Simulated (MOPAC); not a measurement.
# CH6BNSi (SMILES B/C=N/[SiH3]) at PM6(3 orbitals) (COSMO dmso, active occupied 2, ci CI, root 1)

Aim: the energy change on altering one bond length of CH6BNSi at PM6(3 orbitals) (COSMO dmso, active occupied 2, ci CI, root 1), from 2 runs. Input form: an ASE script.

The calculation is run with MOPAC 23.2.5.

5 further runs of the same task are left out: 2 that didn't finish, 3 set aside as unsound or not needed.

## (1) The molecule

CH6BNSi has 10 atoms, charge 0, and is taken as a singlet. As SMILES, `B/C=N/[SiH3]`. Geometry: relaxed at GFN2-xTB.

Bond lengths: B1–C2 1.533 Å, C2–N3 1.251 Å, N3–Si4 1.718 Å, B1–H5 1.167 Å, B1–H6 1.167 Å, C2–H7 1.123 Å, Si4–H8 1.460 Å, Si4–H9 1.460 Å, Si4–H10 1.471 Å. Some angles: B1–C2–N3 137.6°, C2–N3–Si4 135.9°, B1–C2–H7 102.2°, N3–C2–H7 120.2°, C2–B1–H5 119.1°, C2–B1–H6 119.1°, N3–Si4–H8 103.5°, N3–Si4–H9 103.5°, N3–Si4–H10 116.8°, H5–B1–H6 121.0°.

## (2) Energy and forces at PM6(3 orbitals) (COSMO dmso, active occupied 2, ci CI, root 1)

File mol.xyz:

```xyz
10

B     -1.576440     1.617150     0.346860
C     -0.393050     0.676030     0.092290
N     -0.191630    -0.557320     0.026480
Si     1.163500    -1.572100    -0.263920
H     -2.162050     2.052770    -0.564200
H     -1.766240     2.012000     1.428760
H      0.455020     1.396580    -0.061100
H      0.772130    -2.335330    -1.445870
H      1.246510    -2.385110     0.946420
H      2.452240    -0.904680    -0.505720
```

File run.py:

```python
from ase.calculators.mopac import MOPAC
from ase.io import read

atoms = read("mol.xyz")
calc = MOPAC(label="job", method="PM6", task="1SCF GRADIENTS DISP C.I.=(3,2) MECI ITRY=100 EPS=46.8 SHIFT=100 AUX(PRECISION=6) THREADS=1", charge=0)
atoms.calc = calc
energy = atoms.get_potential_energy()
print("energy / eV: %.6f" % energy)
print("forces (eV/A):")
for sym, f in zip(atoms.get_chemical_symbols(), atoms.get_forces()):
    print(f"{sym:2s} {f[0]:10.5f} {f[1]:10.5f} {f[2]:10.5f}")
print("heat of formation (kcal/mol): %.4f" % (calc.get_final_heat_of_formation() / 0.0433641153))
```

On the command line:

```sh
$ export ASE_MOPAC_COMMAND="mopac PREFIX.mop > /dev/null 2>&1"
$ python run.py
```

Standard output:

```text
energy / eV: 1.608418
forces (eV/A):
B    -0.43090    0.03272    0.08209
C     0.24550    1.71671   -0.01286
N    -0.06228   -1.14353   -0.01088
Si    0.14480   -0.79320   -0.03871
H    -0.20071    0.06921   -0.42470
H    -0.02346    0.05067    0.47530
H     0.06327    0.49407   -0.00192
H     0.12480   -0.21750   -0.21067
H     0.18387   -0.22230    0.13863
H    -0.04488    0.01314    0.00372
heat of formation (kcal/mol): 37.0910
```

The calculator wrote job.mop:

```
PM6 1SCF GRADIENTS DISP C.I.=(3,2) MECI ITRY=100 EPS=46.8 SHIFT=100 AUX(PRECISION=6) THREADS=1 RELSCF=0.0001 
Title: ASE calculation

 B  -1.57644 1 1.61715 1 0.34686 1
 C  -0.39305 1 0.67603 1 0.09229 1
 N  -0.19163 1 -0.55732 1 0.02648 1
 Si 1.1635 1 -1.5721 1 -0.26392 1
 H  -2.16205 1 2.05277 1 -0.5642 1
 H  -1.76624 1 2.012 1 1.42876 1
 H  0.45502 1 1.39658 1 -0.0611 1
 H  0.77213 1 -2.33533 1 -1.44587 1
 H  1.24651 1 -2.38511 1 0.94642 1
 H  2.45224 1 -0.90468 1 -0.50572 1
```

Run time: 1.1 s. Hardware: 1 thread of Arm Neoverse N1, shared host.

The roots found:

```csv
excited state,energy (eV),label
1,3.434,triplet
2,3.698,singlet
3,5.732,triplet
4,5.876,singlet
5,11.189,singlet
6,11.337,triplet
7,11.577,singlet
8,14.281,singlet
```

## (3) The distorted shape

File job.py:

```python
from ase.calculators.mopac import MOPAC
from ase import Atoms

atoms = Atoms(
    ['B', 'C', 'N', 'Si', 'H', 'H', 'H', 'H', 'H', 'H'],
    positions=[
        [-1.704923, 1.550610, 0.370967],
        [-0.521533, 0.609490, 0.116397],
        [-0.320113, -0.623860, 0.050587],
        [1.035017, -1.638640, -0.239813],
        [-2.290533, 1.986230, -0.540093],
        [-1.894723, 1.945460, 1.452867],
        [0.326537, 1.330040, -0.036993],
        [0.643647, -2.401870, -1.421763],
        [1.118027, -2.451650, 0.970527],
        [2.452240, -0.904680, -0.505720],
    ],
)
mopac = MOPAC(label="job", method="PM6", task="1SCF GRADIENTS DISP MECI ITRY=100 SHIFT=100 EPS=46.8 C.I.=(3,2) THREADS=1 AUX(PRECISION=6)", charge=0)
atoms.calc = mopac
epot = atoms.get_potential_energy()
print("E =", round(epot, 6), "eV")
print("dipole (e A):", atoms.get_dipole_moment().round(4))
```

On the command line:

```sh
$ export ASE_MOPAC_COMMAND="mopac PREFIX.mop > /dev/null 2>&1"
$ python job.py
```

Standard output:

```text
E = 1.776151 eV
dipole (e A): [ 0.1126  0.6652 -0.0085]
```

The calculator wrote job.mop:

```
PM6 1SCF GRADIENTS DISP MECI ITRY=100 SHIFT=100 EPS=46.8 C.I.=(3,2) THREADS=1 AUX(PRECISION=6) RELSCF=0.0001 
Title: ASE calculation

 B  -1.704923 1 1.55061 1 0.370967 1
 C  -0.521533 1 0.60949 1 0.116397 1
 N  -0.320113 1 -0.62386 1 0.050587 1
 Si 1.035017 1 -1.63864 1 -0.239813 1
 H  -2.290533 1 1.98623 1 -0.540093 1
 H  -1.894723 1 1.94546 1 1.452867 1
 H  0.326537 1 1.33004 1 -0.036993 1
 H  0.643647 1 -2.40187 1 -1.421763 1
 H  1.118027 1 -2.45165 1 0.970527 1
 H  2.45224 1 -0.90468 1 -0.50572 1
```

Wall time 0.32 s (1 thread of Arm Neoverse N1, shared host).

The roots found:

```
excited state  energy (eV)    label
            1        3.473  triplet
            2        3.727  singlet
            3        5.738  triplet
            4        5.887  singlet
            5       11.082  singlet
            6       11.236  triplet
            7       11.477  singlet
            8       14.094  singlet
```

## (4) Summary of results

Level: PM6(3 orbitals) (COSMO dmso, active occupied 2, ci CI, root 1).

| quantity | value |
| --- | --- |
| first shape: total energy | -18.75843 Eh |
| first shape: dipole moment | 3.28 D |
| first shape: HOMO energy | -9.28 eV |
| first shape: LUMO energy | -0.38 eV |
| first shape: HOMO–LUMO gap | 8.91 eV |
| first shape: heat of formation at this unrelaxed shape | 37.1 kcal/mol |
| first shape: largest force on an atom | 1.734 eV/Å |
| first shape: lowest excitation energy within this active space | 3.43 eV |
| distorted shape: total energy | -18.75226 Eh |
| distorted shape: dipole moment | 3.24 D |
| distorted shape: HOMO energy | -9.26 eV |
| distorted shape: LUMO energy | -0.39 eV |
| distorted shape: HOMO–LUMO gap | 8.88 eV |
| distorted shape: heat of formation at this unrelaxed shape | 41.0 kcal/mol |
| distorted shape: largest force on an atom | 2.144 eV/Å |
| distorted shape: lowest excitation energy within this active space | 3.47 eV |
| energy change with the Si4–H10 bond stretched from 1.471 to 1.618 Å | 0.168 eV |

With the Si4–H10 bond stretched from 1.471 to 1.618 Å the energy rises by 0.17 eV (16.2 kJ/mol). The first shape isn't relaxed at this level, so the change isn't measured from a minimum. The largest force (first shape) is 1.73 eV/Å: the shape isn't a stationary point for this species at this level.
